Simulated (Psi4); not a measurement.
# InNH4 (SMILES [NH2][InH2]) at SCAN/def2-TZVP (core potential, sweep point 7)

What is the vertical electron affinity of InNH4 at SCAN/def2-TZVP (core potential, sweep point 7)? 

The calculation is run with Psi4 1.11.

4 further runs of the same task are left out: 4 set aside as unsound or not needed. Runs told in other sessions of the task aren't counted.

### 1 The system as given

The species is InNH4 (6 atoms), meant as a singlet with charge 0. As SMILES, `[NH2][InH2]`. The shape is that of a PBE0-D4/def2-TZVP optimisation.

Bond lengths: N1–In2 2.007 Å, N1–H3 1.006 Å, N1–H4 1.006 Å, In2–H5 1.712 Å, In2–H6 1.712 Å. Angles: N1–In2–H5 115.0°, N1–In2–H6 115.0°, In2–N1–H3 124.3°, In2–N1–H4 124.3°, H5–In2–H6 130.0°, H3–N1–H4 111.3°.

### 2 A single-point energy at SCAN/def2-TZVP (core potential, sweep point 7)

File input.inp:

```
memory 1.6 GB

molecule {
  N     -0.092200    -1.060500     0.036600
  In     0.095300     0.935900    -0.048300
  H     -0.598000    -1.552900     0.753400
  H      0.311900    -1.697300    -0.629300
  H      1.012500     1.520500    -1.370700
  H     -0.687400     1.790300     1.212100
  units angstrom
  symmetry c1
}

set puream true
set scf_type pk
set dft_radial_points 150
set dft_spherical_points 974

energy('scan/def2-TZVP')
print_variables()
```

The run is started by

```console
$ psi4 -i input.inp -o input.out -n 1
```

input.out (excerpt; [...] marks lines left out):

```text
[...]
    !!!  WARNING: ECP capability is in beta. Please check occupations closely.  !!!
[...]
  Running in c1 symmetry.
[...]
  Nuclear repulsion =   70.741603805927312
[...]
  Multiplicity = 1
[...]
  Nalpha       = 16
  Nbeta        = 16
[...]
    Number of basis functions: 105
[...]
   @RKS iter   1:  -246.79041353617947   -6.16525e-01   1.06279e-02 DIIS/ADIIS
[...]
   @RKS iter   9:  -247.32299277824345   -2.33011e-08   4.86208e-07 DIIS
[...]
    Orbital Energies [Eh]
    ---------------------
    Doubly Occupied:
       1A    -14.127660     2A     -4.611422     3A     -3.015658
       4A     -3.004597     5A     -3.003562     6A     -0.789627
       7A     -0.702618     8A     -0.694984     9A     -0.694266
      10A     -0.693859    11A     -0.685483    12A     -0.432248
      13A     -0.406007    14A     -0.295301    15A     -0.270500
      16A     -0.216978
[...]
  @RKS Final Energy:  -247.32299277824345
   => Energetics <=
    Nuclear Repulsion Energy =             70.7416038059273120
    One-Electron Energy =                -552.9082771590805123
    Two-Electron Energy =                 259.9850994479878636
    DFT Exchange-Correlation Energy =     -25.1414188730781056
    Empirical Dispersion Energy =           0.0000000000000000
    VV10 Nonlocal Energy =                  0.0000000000000000
    Total Energy =                       -247.3229927782434459
[...]
 Multipole Moments:
 ------------------------------------------------------------------------------------
     Multipole            Electronic (a.u.)      Nuclear  (a.u.)        Total (a.u.)
 ------------------------------------------------------------------------------------
 L = 1.  Multiply by 2.5417464519 to convert [e a0] to [Debye]
 Dipole X            :          1.7561343           -1.7757233           -0.0195891
 Dipole Y            :         18.7310959          -18.9634003           -0.2323044
 Dipole Z            :         -0.7977568            0.8094175            0.0116607
 Magnitude           :                                                    0.2334203
[...]
```

Wall time 80 s (1 thread of Intel Xeon Platinum 8259CL at 2.50GHz (Skylake/Cascade Lake), shared host); peak memory 0.77 GiB.

### 3 The doublet anion, same level

File job.inp:

```
memory 1.6 GB

molecule molecule1 {
  -1 2
  N     -0.092200    -1.060500     0.036600
  In     0.095300     0.935900    -0.048300
  H     -0.598000    -1.552900     0.753400
  H      0.311900    -1.697300    -0.629300
  H      1.012500     1.520500    -1.370700
  H     -0.687400     1.790300     1.212100
  units angstrom
  symmetry c1
}

set {
  reference uks
  puream true
  scf_type pk
  dft_radial_points 150
  dft_spherical_points 974
  maxiter 100
}

energy("scan/def2-TZVP")
```

The run is started by

```console
$ psi4 -i job.inp -o job.out -n 1
```

job.out (excerpt; [...] marks lines left out):

```text
[...]
    !!!  WARNING: ECP capability is in beta. Please check occupations closely.  !!!
[...]
  Running in c1 symmetry.
[...]
  Nuclear repulsion =   70.741603805927312
[...]
  Multiplicity = 2
[...]
  Nalpha       = 17
  Nbeta        = 16
[...]
    Number of basis functions: 105
[...]
   @UKS iter   1:  -246.62315362248123   -4.49265e-01   1.14491e-02 ADIIS/DIIS
[...]
   @UKS iter  11:  -247.31106631835701   -1.09255e-08   5.76323e-07 DIIS
[...]
   @S^2 Observed:                7.547049857E-01
[...]
    Orbital Energies [Eh]
    ---------------------
    Alpha Occupied:
       1A    -13.940378     2A     -4.403292     3A     -2.802767
       4A     -2.798818     5A     -2.797779     6A     -0.608346
       7A     -0.494060     8A     -0.490545     9A     -0.486199
      10A     -0.485301    11A     -0.483724    12A     -0.257549
      13A     -0.217701    14A     -0.109945    15A     -0.084975
      16A     -0.040862    17A      0.084764
    Alpha Virtual:
      18A      0.136736    19A      0.168824    20A      0.173826
      21A      0.206310    22A      0.223797    23A      0.270106
      24A      0.276966    25A      0.280786    26A      0.310078
[...]
  @UKS Final Energy:  -247.31106631835701
   => Energetics <=
    Nuclear Repulsion Energy =             70.7416038059273120
    One-Electron Energy =                -559.1874815897213011
    Two-Electron Energy =                 266.4426031324486530
    DFT Exchange-Correlation Energy =     -25.3077916670116636
    Empirical Dispersion Energy =           0.0000000000000000
    VV10 Nonlocal Energy =                  0.0000000000000000
    Total Energy =                       -247.3110663183570068
  UHF NO Occupations:
  HONO-2 :   15  A 1.9996131
  HONO-1 :   16  A 1.9984052
[...]
 Multipole Moments:
 ------------------------------------------------------------------------------------
     Multipole            Electronic (a.u.)      Nuclear  (a.u.)        Total (a.u.)
 ------------------------------------------------------------------------------------
 L = 1.  Multiply by 2.5417464519 to convert [e a0] to [Debye]
 Dipole X            :          1.7138946           -1.7757233           -0.0618287
 Dipole Y            :         18.2911731          -18.9634003           -0.6722272
 Dipole Z            :         -0.7796187            0.8094175            0.0297988
 Magnitude           :                                                    0.6757220
[...]
```

It took 2.4 min on 1 thread of Intel Xeon Platinum 8259CL at 2.50GHz (Skylake/Cascade Lake), shared host; peak memory 0.77 GiB.

### 4 What came out

At SCAN/def2-TZVP (core potential, sweep point 7):

| quantity | value |
| --- | --- |
| singlet InNH4: total energy | -247.32299 Eh |
| singlet InNH4: dipole moment | 0.59 D |
| singlet InNH4: HOMO energy | -5.90 eV |
| singlet InNH4: LUMO energy | -1.52 eV |
| singlet InNH4: HOMO–LUMO gap | 4.38 eV |
| doublet anion: total energy | -247.31107 Eh |
| doublet anion: HOMO energy (highest over α and β) | 2.31 eV |
| doublet anion: LUMO energy (lowest over α and β) | 3.57 eV |
| doublet anion: ⟨S²⟩ | 0.755 |
| vertical electron affinity (to the doublet anion) | -0.325 eV |

The anion lies 0.32 eV (31.3 kJ/mol) above the neutral: the electron isn't bound at this level, and such a value depends on the basis. Without diffuse functions anions come out too high. The HOMO (doublet anion) lies at positive energy, 2.31 eV, from the functional's self-interaction, a short basis or an electron that isn't bound; only total energies against the neutral tell.
